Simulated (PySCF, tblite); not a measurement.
# C₆H₈O₂: a rotation path, then NMR shifts on frames, part 2 of 2

tblite 0.8.0 and PySCF 2.14.0. Atoms count from 0. Earlier steps stand in the parts before.

### Step 5. Shielding tensors: image 4, PBE0/pcSseg-1

What the job is given:

```
{"job": {"kind": "nmr", "xc": "PBE0", "basis": "pcSseg-1", "pop": false}, "charge": 0, "multiplicity": 1}
O      1.704800    -2.156300    -1.236800
C      2.321600    -1.136500    -1.186400
O      1.938700     0.008100    -0.641600
C      0.668400     0.089900    -0.072200
C      0.323800    -0.225200     1.165200
C     -1.129800     0.051700     1.402600
C     -1.558100     0.866200     0.165900
C     -0.481000     0.599300    -0.895200
H      3.333200    -0.992600    -1.605700
H      0.964300    -0.638800     1.923000
H     -1.292400     0.598200     2.332200
H     -1.679600    -0.890100     1.473600
H     -2.550600     0.589400    -0.182800
H     -1.571800     1.927900     0.413400
H     -0.211000     1.491000    -1.460900
H     -0.788100    -0.173100    -1.606000
```

With the program's defaults for keys left out, this is: GIAO PBE0/pcSseg-1 NMR shielding, non-relativistic, gas phase.

Standard output:

```text
coarse grid: 13648 points
cycle   1  E = -383.1809411304  dE =  1.435e+00  |g| = 8.796e-01  |ddm| = 3.639e+00
cycle   2  E = -382.8214036147  dE =  3.595e-01  |g| = 1.633e+00  |ddm| = 1.527e+00
cycle   3  E = -383.3162910004  dE = -4.949e-01  |g| = 2.900e-01  |ddm| = 1.139e+00
cycle   4  E = -383.3313084967  dE = -1.502e-02  |g| = 8.370e-02  |ddm| = 2.379e-01
cycle   5  E = -383.3324021934  dE = -1.094e-03  |g| = 2.174e-02  |ddm| = 4.903e-02
cycle   6  E = -383.3324933884  dE = -9.119e-05  |g| = 7.570e-03  |ddm| = 1.863e-02
cycle   7  E = -383.3325057207  dE = -1.233e-05  |g| = 2.398e-03  |ddm| = 7.844e-03
cycle   8  E = -383.3325069615  dE = -1.241e-06  |g| = 6.502e-04  |ddm| = 2.282e-03
final grid: 132640 points
cycle   9  E = -383.4017751443  dE = -2.790e-05  |g| = 1.289e-02  |ddm| = 3.045e-02
cycle  10  E = -383.4017376805  dE =  3.746e-05  |g| = 1.927e-02  |ddm| = 2.026e-02
cycle  11  E = -383.4018066997  dE = -6.902e-05  |g| = 2.059e-03  |ddm| = 1.193e-02
cycle  12  E = -383.4018074711  dE = -7.714e-07  |g| = 4.669e-04  |ddm| = 1.486e-03
cycle  13  E = -383.4018075056  dE = -3.452e-08  |g| = 1.714e-04  |ddm| = 4.149e-04
cycle  14  E = -383.4018075116  dE = -5.945e-09  |g| = 3.866e-05  |ddm| = 1.545e-04
cycle  15  E = -383.4018075119  dE = -2.619e-10  |g| = 1.716e-05  |ddm| = 4.282e-05
converged SCF energy = -383.4018075119

GIAO shielding tensors (ppm)
atom      isotropic    diamagn.    paramagn.     s11        s22        s33       span
  0 O     -111.955     402.227    -514.182   -401.530   -220.808    286.472    688.002
  1 C       23.394     243.520    -220.126    -82.824     73.057     79.948    162.772
  2 O       85.528     402.791    -317.263    -55.888    120.746    191.727    247.615
  3 C       26.971     257.822    -230.851    -70.109     64.821     86.202    156.311
  4 C       61.596     255.695    -194.099    -34.664     75.014    144.438    179.102
  5 C      153.590     249.164     -95.574    132.887    155.866    172.016     39.129
  6 C      162.758     247.986     -85.228    139.099    174.166    175.009     35.910
  7 C      150.655     248.179     -97.525    122.742    156.541    172.680     49.938
  8 H       23.706      25.040      -1.334     19.722     23.485     27.911      8.189
  9 H       26.197      32.657      -6.461     24.479     25.158     28.953      4.474
 10 H       29.217      29.620      -0.403     25.028     26.918     35.705     10.676
 11 H       28.974      30.202      -1.227     25.196     26.688     35.040      9.844
 12 H       29.723      29.790      -0.068     25.619     27.424     36.126     10.507
 13 H       29.658      30.187      -0.529     24.530     28.067     36.379     11.849
 14 H       29.428      30.577      -1.149     25.088     28.120     35.075      9.988
 15 H       28.841      31.172      -2.331     24.712     28.073     33.739      9.027
```

Run time: 25 s. Hardware: 1 thread of Intel Xeon Platinum 8488C, shared host; peak memory 0.82 GiB.

This run: δ C1 163.5, C3 160.0, C4 125.3, C7 36.3, H8 8.01, H9 5.52 ppm.

### Step 6. Nuclear shieldings: image 6, PBE0/pcSseg-1

What the job is given:

```
{"job": {"kind": "nmr", "xc": "PBE0", "basis": "pcSseg-1", "pop": false}, "charge": 0, "multiplicity": 1}
O      1.442100    -1.608900    -2.027600
C      2.240400    -0.989000    -1.391100
O      2.013600    -0.227800    -0.331400
C      0.706600    -0.032800     0.098900
C      0.292300    -0.175100     1.348900
C     -1.168100     0.136200     1.467400
C     -1.512300     0.802900     0.121500
C     -0.383200     0.401200    -0.839400
H      3.324000    -0.971300    -1.599200
H      0.889300    -0.495800     2.182800
H     -1.382200     0.783700     2.318000
H     -1.730800    -0.790500     1.609900
H     -2.488000     0.495500    -0.248400
H     -1.523800     1.886300     0.242300
H     -0.058100     1.224700    -1.476900
H     -0.669400    -0.430500    -1.487100
```

Level: GIAO PBE0/pcSseg-1 NMR shielding, non-relativistic, gas phase.

Standard output:

```text
coarse grid: 13648 points
cycle   1  E = -383.1837291127  dE =  1.441e+00  |g| = 8.759e-01  |ddm| = 3.646e+00
cycle   2  E = -382.8357075076  dE =  3.480e-01  |g| = 1.614e+00  |ddm| = 1.509e+00
cycle   3  E = -383.3185057403  dE = -4.828e-01  |g| = 2.823e-01  |ddm| = 1.117e+00
cycle   4  E = -383.3326956644  dE = -1.419e-02  |g| = 8.149e-02  |ddm| = 2.287e-01
cycle   5  E = -383.3337385491  dE = -1.043e-03  |g| = 1.997e-02  |ddm| = 4.697e-02
cycle   6  E = -383.3338176941  dE = -7.915e-05  |g| = 6.405e-03  |ddm| = 1.714e-02
cycle   7  E = -383.3338262452  dE = -8.551e-06  |g| = 1.822e-03  |ddm| = 6.291e-03
final grid: 132640 points
cycle   8  E = -383.4032428619  dE = -2.292e-05  |g| = 1.413e-02  |ddm| = 3.069e-02
cycle   9  E = -383.4031908698  dE =  5.199e-05  |g| = 2.190e-02  |ddm| = 2.253e-02
cycle  10  E = -383.4032805921  dE = -8.972e-05  |g| = 2.208e-03  |ddm| = 1.378e-02
cycle  11  E = -383.4032815098  dE = -9.177e-07  |g| = 4.279e-04  |ddm| = 1.588e-03
cycle  12  E = -383.4032815351  dE = -2.537e-08  |g| = 1.984e-04  |ddm| = 3.939e-04
cycle  13  E = -383.4032815432  dE = -8.071e-09  |g| = 4.530e-05  |ddm| = 1.794e-04
cycle  14  E = -383.4032815436  dE = -3.863e-10  |g| = 2.020e-05  |ddm| = 5.007e-05
converged SCF energy = -383.4032815436

GIAO shielding tensors (ppm)
atom      isotropic    diamagn.    paramagn.     s11        s22        s33       span
  0 O     -120.531     402.692    -523.223   -407.765   -235.452    281.623    689.388
  1 C       24.542     243.497    -218.956    -80.808     74.258     80.174    160.982
  2 O       82.111     401.373    -319.262    -60.038    112.208    194.162    254.200
  3 C       25.552     258.536    -232.984    -72.972     71.796     77.832    150.804
  4 C       65.969     255.055    -189.086    -25.378     79.925    143.360    168.738
  5 C      154.690     248.829     -94.140    135.387    156.526    172.155     36.768
  6 C      162.254     247.806     -85.551    137.436    174.015    175.312     37.876
  7 C      151.540     249.352     -97.812    126.276    157.612    170.732     44.456
  8 H       23.747      24.908      -1.162     19.341     23.657     28.242      8.902
  9 H       26.212      32.236      -6.024     24.322     25.334     28.979      4.657
 10 H       29.264      29.512      -0.248     25.046     26.931     35.813     10.767
 11 H       29.067      30.022      -0.955     25.237     26.685     35.280     10.044
 12 H       29.688      29.937      -0.250     25.413     27.545     36.106     10.693
 13 H       29.684      30.330      -0.646     24.524     28.144     36.383     11.859
 14 H       29.575      31.228      -1.653     25.151     28.602     34.973      9.822
 15 H       27.936      31.432      -3.496     22.420     27.822     33.566     11.146
```

It took 24 s on 1 thread of Intel Xeon Platinum 8488C, shared host; peak memory 0.82 GiB.

This run: δ C1 162.4, C3 161.4, C4 121.0, C7 35.4, H8 7.97, H9 5.51 ppm.

### Step 7. NMR shieldings: image 8, PBE0/pcSseg-1

What the job is given:

```
{"job": {"kind": "nmr", "xc": "PBE0", "basis": "pcSseg-1", "pop": false}, "charge": 0, "multiplicity": 1}
O      1.613800    -0.787500    -2.466900
C      2.287500    -0.835600    -1.480800
O      1.936300    -0.603700    -0.226800
C      0.657400    -0.221200     0.137400
C      0.256200    -0.208400     1.402600
C     -1.164700     0.243800     1.520500
C     -1.513400     0.751100     0.107600
C     -0.407600     0.223500    -0.822900
H      3.360100    -1.102100    -1.479100
H      0.845300    -0.502100     2.252000
H     -1.279000     1.021900     2.276300
H     -1.800900    -0.594000     1.818200
H     -2.497900     0.414500    -0.210200
H     -1.514000     1.840600     0.098200
H     -0.040500     0.987600    -1.508300
H     -0.746100    -0.619400    -1.429100
```

Level: GIAO PBE0/pcSseg-1 NMR shielding, non-relativistic, gas phase.

Standard output:

```text
coarse grid: 13648 points
cycle   1  E = -383.1817239489  dE =  1.446e+00  |g| = 8.778e-01  |ddm| = 3.657e+00
cycle   2  E = -382.8314131580  dE =  3.503e-01  |g| = 1.617e+00  |ddm| = 1.568e+00
cycle   3  E = -383.3172073144  dE = -4.858e-01  |g| = 2.830e-01  |ddm| = 1.158e+00
cycle   4  E = -383.3315073365  dE = -1.430e-02  |g| = 8.099e-02  |ddm| = 2.338e-01
cycle   5  E = -383.3325505760  dE = -1.043e-03  |g| = 1.938e-02  |ddm| = 4.873e-02
cycle   6  E = -383.3326277122  dE = -7.714e-05  |g| = 5.926e-03  |ddm| = 1.746e-02
cycle   7  E = -383.3326350936  dE = -7.381e-06  |g| = 1.278e-03  |ddm| = 5.480e-03
final grid: 132640 points
cycle   8  E = -383.4020917745  dE = -2.654e-05  |g| = 1.382e-02  |ddm| = 3.338e-02
cycle   9  E = -383.4020443667  dE =  4.741e-05  |g| = 2.112e-02  |ddm| = 2.288e-02
cycle  10  E = -383.4021285149  dE = -8.415e-05  |g| = 2.220e-03  |ddm| = 1.401e-02
cycle  11  E = -383.4021294288  dE = -9.139e-07  |g| = 4.489e-04  |ddm| = 1.606e-03
cycle  12  E = -383.4021294584  dE = -2.963e-08  |g| = 1.888e-04  |ddm| = 3.907e-04
cycle  13  E = -383.4021294654  dE = -7.047e-09  |g| = 4.454e-05  |ddm| = 1.712e-04
cycle  14  E = -383.4021294658  dE = -3.619e-10  |g| = 2.003e-05  |ddm| = 4.854e-05
converged SCF energy = -383.4021294658

GIAO shielding tensors (ppm)
atom      isotropic    diamagn.    paramagn.     s11        s22        s33       span
  0 O     -109.693     402.644    -512.337   -400.835   -219.051    290.808    691.643
  1 C       25.692     242.565    -216.874    -80.859     73.052     84.882    165.741
  2 O       85.081     399.515    -314.434    -78.075    110.574    222.743    300.818
  3 C       26.531     258.553    -232.022    -73.167     73.459     79.302    152.469
  4 C       69.658     254.645    -184.987    -17.987     85.941    141.020    159.008
  5 C      156.478     248.306     -91.828    138.961    156.980    173.493     34.533
  6 C      162.956     248.060     -85.104    137.345    173.900    177.624     40.279
  7 C      150.279     248.974     -98.695    125.521    159.302    166.012     40.491
  8 H       23.738      24.642      -0.904     18.964     23.968     28.282      9.318
  9 H       26.338      32.033      -5.695     24.289     25.662     29.063      4.775
 10 H       29.295      29.506      -0.211     25.077     26.962     35.846     10.769
 11 H       29.159      29.679      -0.520     25.022     26.866     35.588     10.566
 12 H       29.681      29.987      -0.306     25.237     27.822     35.984     10.746
 13 H       29.708      30.446      -0.739     24.494     28.288     36.341     11.848
 14 H       28.638      31.831      -3.194     23.423     28.594     33.896     10.473
 15 H       28.198      31.591      -3.393     22.917     27.955     33.723     10.807
```

It took 23 s on 1 thread of Intel Xeon Platinum 8488C, shared host; peak memory 0.82 GiB.

In short: δ C1 161.2, C3 160.4, C4 117.3, C7 36.6, H8 7.98, H9 5.38 ppm.

### Step 8. Run by run: NMR shifts

Shifts (ppm) of some atoms, chosen among heavy atoms and hydrogens apart, with basis size and wall time:

| frame | C3 | C4 | C5 | H9 | H15 | O0 | O2 | functions | time |
| --- | --- | --- | --- | --- | --- | --- | --- | --- | --- |
| image 0 | 156.3 | 121.2 | 34.5 | 6.69 | 2.79 | 460.3 | 248.1 | 176 | 25 s |
| image 2 | 154.8 | 123.8 | 34.0 | 5.75 | 2.67 | 448.1 | 248.6 | 176 | 24 s |
| image 4 | 160.0 | 125.3 | 33.3 | 5.52 | 2.88 | 448.0 | 250.6 | 176 | 25 s |
| image 6 | 161.4 | 121.0 | 32.2 | 5.51 | 3.78 | 456.6 | 254.0 | 176 | 24 s |
| image 8 | 160.4 | 117.3 | 30.4 | 5.38 | 3.52 | 445.8 | 251.0 | 176 | 23 s |

### Step 9. What came out

The summary covers parts 1 to 2.

| quantity | value |
| --- | --- |
| barrier | 0.089 eV (2.0 kcal/mol) at image 4 |
| end to end (GFN2-xTB) | 0.034 eV |
| 13C shifts against TMS (PBE0/pcSseg-1, image 0) | 162.7, 156.3, 121.2, 36.6, 34.5, 22.0 ppm |
| 1H shifts against TMS (PBE0/pcSseg-1, image 0) | 8.19, 6.69, 2.79, 2.71, 2.57, 2.47, 1.89, 1.86 ppm |
| 17O shifts against H2O (PBE0/pcSseg-1, image 0) | 460.3, 248.1 ppm |
| range of the shift of O0 | 445.8 to 460.3 ppm |

**Reading.** Along the band the dihedral turns by 166°, and the top (dihedral -94°) lies 2.0 kcal/mol above the start (GFN2-xTB, rough), so at room temperature this motion is fast. Ends this close can change order at a higher level. The top was not checked by a frequency run. Shifts at one fixed geometry are not the observed spectrum, which averages over the motion. In the first frame run (image 0): Shielding is most anisotropic at O0 (span 719 ppm, paramagnetic term -527 ppm). In ppm, O0 moves most: its shift spreads over 14.5 ppm, from 445.8 (image 8) to 460.3 (image 0).
